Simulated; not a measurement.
# Pd3PtSe8: what a guessed cell relaxes into, part 4 of 4

The task: take a trial cell of Pd3PtSe8 to zero force and stress, then test the end with a random kick.

DFT PBE, scalar-relativistic, plane waves, PAW. The steps go on from the part before.

## Step 9: Final relaxation (after the kick)

File input.yaml:

```yaml
crystal:
  lattice:
    - [5.5668243355, 0.0, 0.0]
    - [-0.00360892, 5.8738325175, 0.0]
    - [-0.1765689871, -0.3207777614, 9.6383860662]
  atoms:
    - { symbol: Pd, position: [0.0003011254, 0.0048313177, 0.9995942435] }
    - { symbol: Pd, position: [0.4997985293, 0.9950271791, 0.5001445628] }
    - { symbol: Pd, position: [0.4999863084, 0.5047903279, 0.9998760831] }
    - { symbol: Pt, position: [8.1902e-06, 0.4950573059, 0.5003483244] }
    - { symbol: Se, position: [0.1030207893, 0.8807795828, 0.5860142207] }
    - { symbol: Se, position: [0.4022634211, 0.1272250197, 0.0852298969] }
    - { symbol: Se, position: [0.5998246242, 0.6079880534, 0.4148395591] }
    - { symbol: Se, position: [0.8966647217, 0.3831354981, 0.9142379532] }
    - { symbol: Se, position: [0.8967100532, 0.1093066407, 0.4145072992] }
    - { symbol: Se, position: [0.5981467395, 0.8827205104, 0.9143435033] }
    - { symbol: Se, position: [0.400159833, 0.382108448, 0.585382161] }
    - { symbol: Se, position: [0.1031156648, 0.6270301162, 0.0854821928] }
basis:
  ecutwfc: 420
kpoints:
  mp_grid: { grid: [6, 6, 4] }
hamiltonian:
  xc: pbe
scf:
  occupations: { method: gaussian, width: 0.02 }
output:
  forces: true
  stress: true
  eigenvalues: true
relax:
  adjacent_minimum: "off"
  f_tol: 0.01
  max_steps: 80
  cell: { stress_tol: 0.05 }
```

Command:

```bash
$ dft run input.yaml --threads 4 --pin off --max-ram 8192MiB --backend cpu --events-out ev --progress --plain --runs-dir out
```

The program printed:

```text
Warning: RAYON_NUM_THREADS=4 ignored (pool sized by the plan → 4); use --threads N
Engine: dft, aarch64-unknown-linux-gnu
Pseudopotentials: kind: paw
Pseudopotential: Pd, paw, valence charge 18, recommended cutoff 420 eV (normal), Pd.paw
Pseudopotential: Pt, paw, valence charge 18, recommended cutoff 420 eV (normal), Pt.paw
Pseudopotential: Se, paw, valence charge 16, recommended cutoff 420 eV (normal), Se.paw
Functional definition: PBE
  parameter kappa = 0.804
  parameter beta = 0.06672455060314922
  exchange = pbe_x(kappa = kappa, mu = beta*pi^2/3)
  correlation = pbe_c(beta = beta)
Crystal: 12 atoms, lattice volume = 315.162 Å³
Basis set: ecut = 420 eV, 6157 PW (Γ), exchange–correlation on 80×80×144 points (8 copies of the dense FFT grid, shifted against one another)
Bands: 120, of which v1, the nominal top of the filled ones, is band 100 counted from 1 (99 counted from 0)
Symmetry: 1 space group operations
Space group: P1 (ITA 1), of the structure as read, at distance tolerance 6.8e-5 Å
k-points: 76 of 144 (time reversal used)
Non-local potential: Pd, projectors of the file, l = 0: 2, l = 1: 2, l = 2: 2, l = 3: 1
Non-local potential: Pt, projectors of the file, l = 0: 3, l = 1: 2, l = 2: 2, l = 3: 1
Non-local potential: Se, projectors of the file, l = 0: 2, l = 1: 2, l = 2: 3, l = 3: 1
PAW form: soft (Blöchl's): semilocal exchange-correlation on the pseudo side does not see the compensation charge
PAW one-centre angular grid: Pd, 590 points (default); XC on 64 Gauss nodes
PAW one-centre angular grid: Pt, 590 points (default); XC on 64 Gauss nodes
PAW one-centre angular grid: Se, 590 points (default); XC on 64 Gauss nodes
Initial density: superposition of atomic densities (neutral atoms: chi_scale 0, normalization atom), corrected by the library's trained network
Initial wavefunctions: pseudopotential atomic-orbital guess
Functional: x = pbe(κ = 0.804, μ = 0.2195149727645171), c = pbe(β = 0.06672455060314922)
SCF iter   1: F=—  HF=-77197.562151 eV  |F-HF|=—  |Δ(HF+E_count)|=         —  Δρ=3.51e-3  dr2=2.89e-2  ethr=1.77e-3  ⟨swp⟩=5.9  Hψ=32912  notcnv=0  defer=55
preconditioner: auto → Resta (q_TF=auto, 2.529 Å⁻¹)  ε∞=5.6  [insulator: Δε(μ)=1.105 eV  Ē_g=9.161 eV  σ=0.020 eV  W_gap=1.00  n_scr=88 (ndim 8)  ℏωp=19.6 eV  f_vac=0.206  D(μ)=0.00/eV (n_scr^D=0)  ε∞_Penn≈5.6]
SCF iter   2: F=—  HF=-77197.562881 eV  |F-HF|=—  |Δ(HF+E_count)|=   7.30e-4  Δρ=1.83e-3  dr2=7.28e-3  ethr=1.44e-5  ⟨swp⟩=2.0  Hψ=18164  notcnv=0  defer=912
SCF iter   3: F=—  HF=-77197.562604 eV  |F-HF|=—  |Δ(HF+E_count)|=   2.77e-4  Δρ=9.56e-4  dr2=1.91e-3  ethr=3.64e-6  ⟨swp⟩=2.0  Hψ=15803  notcnv=0  defer=912
SCF iter   4: F=—  HF=-77197.562882 eV  |F-HF|=—  |Δ(HF+E_count)|=   2.77e-4  Δρ=1.83e-4  dr2=1.20e-4  ethr=9.56e-7  ⟨swp⟩=2.0  Hψ=11755  notcnv=0  defer=912
SCF iter   5: F=—  HF=-77197.562945 eV  |F-HF|=—  |Δ(HF+E_count)|=   6.38e-5  Δρ=1.38e-4  dr2=8.36e-5  ethr=5.99e-8  ⟨swp⟩=2.0  Hψ=15276  notcnv=0  defer=912
SCF iter   6: F=—  HF=-77197.562907 eV  |F-HF|=—  |Δ(HF+E_count)|=   3.78e-5  Δρ=3.63e-5  dr2=5.76e-6  ethr=4.18e-8  ⟨swp⟩=2.0  Hψ=10805  notcnv=0  defer=912
SCF iter   7: F=—  HF=-77197.562913 eV  |F-HF|=—  |Δ(HF+E_count)|=   5.66e-6  Δρ=1.85e-5  dr2=1.46e-6  ethr=2.88e-9  ⟨swp⟩=2.0  Hψ=11258  notcnv=0  defer=912
SCF iter   8: F=—  HF=-77197.562914 eV  |F-HF|=—  |Δ(HF+E_count)|=   5.44e-7  Δρ=1.01e-5  dr2=4.62e-7  ethr=7.31e-10  ⟨swp⟩=2.0  Hψ=15504  notcnv=0  defer=912
SCF iter   9: F=-77197.562914 eV  HF=-77197.562914 eV  |F-HF|=3.78e-10  |Δ(HF+E_count)|=   1.53e-7  Δρ=4.21e-6  dr2=8.15e-8  ethr=5.00e-11  ⟨swp⟩=8.2  Hψ=38417  notcnv=0
SCF 1 converged in 9 iterations: F = -77197.562914 eV  dr2 = 8.15e-8
relax step   1: F+E_penalty+E_count = -77197.56291383 eV  Δ(F+E_penalty+E_count) = +0.000e0 eV  max|allowed force component| = 2.087e-1 eV/Å  Δτ_max = 0.0000 Å  P = +0.166 GPa  Ω = 315.162 Å³  (9 SCF iters, dr2 threshold 1.00e-7 eV, accepted)
[... from here on, the SCF cycles and remarks between the steps are left out ...]
relax step   2: F+E_penalty+E_count = -77197.67473281 eV  Δ(F+E_penalty+E_count) = -1.118e-1 eV  max|allowed force component| = 1.194e-1 eV/Å  Δτ_max = 0.0770 Å  P = -0.396 GPa  Ω = 325.224 Å³  energy of the carried Pulay correction = -1.557e-3 eV  (9 SCF iters, dr2 threshold 1.20e-6 eV, accepted)
relax step   3: F+E_penalty+E_count = -77197.68540722 eV  Δ(F+E_penalty+E_count) = -1.067e-2 eV  max|allowed force component| = 3.222e-2 eV/Å  Δτ_max = 0.0258 Å  P = -0.071 GPa  Ω = 324.434 Å³  energy of the carried Pulay correction = -1.437e-3 eV  (8 SCF iters, dr2 threshold 8.91e-7 eV, accepted)
relax step   4: F+E_penalty+E_count = -77197.68875601 eV  Δ(F+E_penalty+E_count) = -3.349e-3 eV  max|allowed force component| = 4.109e-2 eV/Å  Δτ_max = 0.0130 Å  P = +0.061 GPa  Ω = 321.547 Å³  energy of the carried Pulay correction = -9.937e-4 eV  (8 SCF iters, dr2 threshold 7.79e-8 eV, accepted)
relax step   5: F+E_penalty+E_count = -77197.69683325 eV  Δ(F+E_penalty+E_count) = -8.077e-3 eV  max|allowed force component| = 2.503e-2 eV/Å  Δτ_max = 0.0215 Å  P = -0.035 GPa  Ω = 314.527 Å³  energy of the carried Pulay correction = +9.993e-5 eV  (9 SCF iters, dr2 threshold 1.41e-7 eV, accepted)
relax step   6: F+E_penalty+E_count = -77197.69693004 eV  Δ(F+E_penalty+E_count) = -9.679e-5 eV  max|allowed force component| = 2.510e-2 eV/Å  Δτ_max = 0.0017 Å  P = -0.035 GPa  Ω = 314.427 Å³  energy of the carried Pulay correction = +1.156e-4 eV  (6 SCF iters, dr2 threshold 4.04e-8 eV, accepted)
relax step   7: F+E_penalty+E_count = -77197.69969186 eV  Δ(F+E_penalty+E_count) = -2.762e-3 eV  max|allowed force component| = 2.938e-2 eV/Å  Δτ_max = 0.0436 Å  P = +0.215 GPa  Ω = 299.308 Å³  energy of the carried Pulay correction = +2.557e-3 eV  (11 SCF iters, dr2 threshold 3.99e-8 eV, accepted)
Crystal: 12 atoms, lattice volume = 304.018 Å³
Basis set: ecut = 420 eV, 5937 PW (Γ), exchange–correlation on 80×80×144 points (8 copies of the dense FFT grid, shifted against one another)
iter 1 solved again at ethr=3.44e-6 eV; its pass at ethr=3.10e-3 eV (dr2=6.88e-3 eV) is discarded
SCF iter   1: F=—  HF=-77197.703258 eV  |F-HF|=—  |Δ(HF+E_count)|=         —  Δρ=1.95e-3  dr2=7.12e-3  ethr=3.44e-6  ⟨swp⟩=3.0  Hψ=48954  notcnv=0
preconditioner: auto → Resta (q_TF=auto, 2.544 Å⁻¹)  ε∞=5.7  [insulator: Δε(μ)=0.745 eV  Ē_g=9.250 eV  σ=0.020 eV  W_gap=1.00  n_scr=92 (ndim 8)  ℏωp=20.0 eV  f_vac=0.167  D(μ)=0.00/eV (n_scr^D=0)  ε∞_Penn≈5.7]
SCF iter   2: F=—  HF=-77197.702214 eV  |F-HF|=—  |Δ(HF+E_count)|=   1.04e-3  Δρ=1.01e-3  dr2=1.52e-3  ethr=3.44e-6  ⟨swp⟩=2.0  Hψ=11747  notcnv=0
SCF iter   3: F=—  HF=-77197.702158 eV  |F-HF|=—  |Δ(HF+E_count)|=   5.64e-5  Δρ=4.71e-4  dr2=4.43e-4  ethr=7.59e-7  ⟨swp⟩=2.0  Hψ=11494  notcnv=0
SCF iter   4: F=—  HF=-77197.702215 eV  |F-HF|=—  |Δ(HF+E_count)|=   5.73e-5  Δρ=1.29e-4  dr2=5.51e-5  ethr=2.22e-7  ⟨swp⟩=2.0  Hψ=16356  notcnv=0
Step cancelled. What follows is not a result of the run: it is the report of the last solve that finished, which converged after 11 SCF iterations.
Free energy (F): -77197.699692 eV
Harris-Foulkes:  -77197.699692 eV  (|F-HF|=3.42e-9)
Internal energy: -77197.699692 eV  (E = F + TS)
E sigma→0 (E₀):  -77197.699692 eV
Fermi energy:    9.137029 eV
--- Per-component energies (eV) ---
  E_band       = -4438.569004
  E_kinetic    = 3120.147999
  E_local      = -32150.025424  (includes V_loc(G=0)·N_el)
  E_nonlocal   = -3903.868633
  E_hartree    = 14876.582316
  E_xc         = -1596.718988
  E_vxc        = -1716.611578  (∫ρ·V_xc dr)
  E_paw        = -36003.833215  (= ΣΔE_a)
  E_vpaw       = 458.635970  (= ΣTr[D̂ρ^β])
  E_aug_tail   = -0.002710  (compensation charges beyond the density's cutoff)
  E_ewald      = -21539.981037
  E_smearing   = -0.000000  (= −TS)
  E_closure    = -0.000000  (closes the sum)
  Σ components = -77197.699692   (vs F -77197.699692, Δ=0.00e0)
--- Forces (eV/Å), atoms counted from 1 ---
  atom   1  Pd    -0.00593726    -0.01890758     0.01682513
  atom   2  Pd    -0.00042750     0.01787813    -0.01392762
  atom   3  Pd     0.02703033    -0.00200674     0.02086064
  atom   4  Pt     0.00040053     0.01311136    -0.01526388
  atom   5  Se     0.02516820    -0.01470909     0.02534890
  atom   6  Se    -0.02498965     0.01426658     0.00734411
  atom   7  Se    -0.00605104    -0.00045210    -0.01490531
  atom   8  Se    -0.01114448    -0.00869950    -0.02087932
  atom   9  Se     0.00976258    -0.00151273    -0.01261899
  atom  10  Se     0.00582872     0.01540927    -0.02937862
  atom  11  Se    -0.02828708    -0.01181848     0.02904474
  atom  12  Se     0.00864632    -0.00255980     0.00754855
  max |Σ_I F_I| component: 1.68e-6 eV/Å
--- Stress (GPa, compression-positive) ---
        0.201812      -0.000215      -0.001045
       -0.000215       0.191014       0.005326
       -0.001045       0.005326       0.171924
  P = ⅓ Tr σ = 0.1882 GPa (1.882 kbar)
--- Band table (eV; the first three rows and the last of 76) ---
  k-point 0: bands = ["-89.1651", "-75.4686", "-75.4598", "-75.4534", "-43.7136", "-43.6540", "-42.8714", "-41.4824", "-41.4723", "-41.4660", "-41.4363", "-41.4281", "-41.4217", "-40.7195", "-40.7070", "-40.7010", "-39.5865", "-39.5794", "-39.5379", "-39.5306", "-39.5258", "-39.5204", "-39.5178", "-39.5129", "-39.4781", "-39.4777", "-39.4708", "-39.4665", "-39.4620", "-39.4545", "-39.4231", "-39.4124", "-39.4112", "-39.4044", "-39.4003", "-39.3929", "-39.3703", "-39.3652", "-39.3598", "-39.3590", "-39.3589", "-39.3569", "-39.3531", "-39.3531", "-39.3520", "-39.3505", "-39.3461", "-39.3425", "-39.2487", "-39.2422", "-39.2419", "-39.2387", "-39.2375", "-39.2324", "-39.2320", "-39.2277", "-6.3310", "-6.0919", "-5.3774", "-5.2583", "-3.4238", "-3.1700", "-3.0512", "-2.8480", "2.5503", "2.8690", "3.4141", "3.6354", "3.8783", "4.0352", "4.1455", "4.1563", "4.3922", "4.5242", "4.6855", "4.7257", "5.1911", "5.3813", "5.6134", "5.7792", "5.8656", "6.0004", "6.0722", "6.1290", "6.1693", "6.2571", "6.4850", "6.5354", "6.5913", "6.6086", "6.6156", "6.6761", "7.0314", "7.2423", "7.4152", "7.4449", "7.8241", "7.9419", "8.0506", "8.7969", "10.2175", "10.2840", "10.4166", "10.5251", "10.5481", "10.7535", "11.3116", "11.9688", "12.8656", "13.2140", "13.4106", "13.7181", "14.2062", "14.5180", "14.7649", "15.9316", "16.4085", "16.7988", "16.8620", "16.9461"]
[... 3 lines left out ...]
End of that report.
Error: SIGTERM received: cancelled by the caller after 4 completed SCF iterations
```

Wall time 13 min (4 threads of Arm Neoverse V2, shared host).

It was stopped at the time limit.

## Step 10: Results

This closing draws on all 4 parts. Changes of volume or cell count from the first structure of part 1.

| quantity | value |
| --- | --- |
| symmetry at the first end (tolerance 0.02 Å) | space group P-1 (No. 2) |
| conventional cell | a = 5.765 Å, b = 5.924 Å, c = 8.959 Å, α = 90.36°, β = 90.36°, γ = 90.02° |
| volume | 25.50 Å³/atom |
| energy over the elements | -0.29 eV/atom |
| gap on the mesh | 0.78 eV |

The space group P-1 (No. 2) is kept, and the volume per atom grows by 6.7 % from the first guess. A negative formation energy is needed for stability but isn't enough; other structures and compounds were not set against it here. The kick test gives no clear verdict at this accuracy. Spin-orbit coupling is left out, which matters for the bands of Pt. Where a structure here is layered, its layers are held mostly by dispersion, which this level lacks, so their spacing and the stiffness across them are unreliable there.
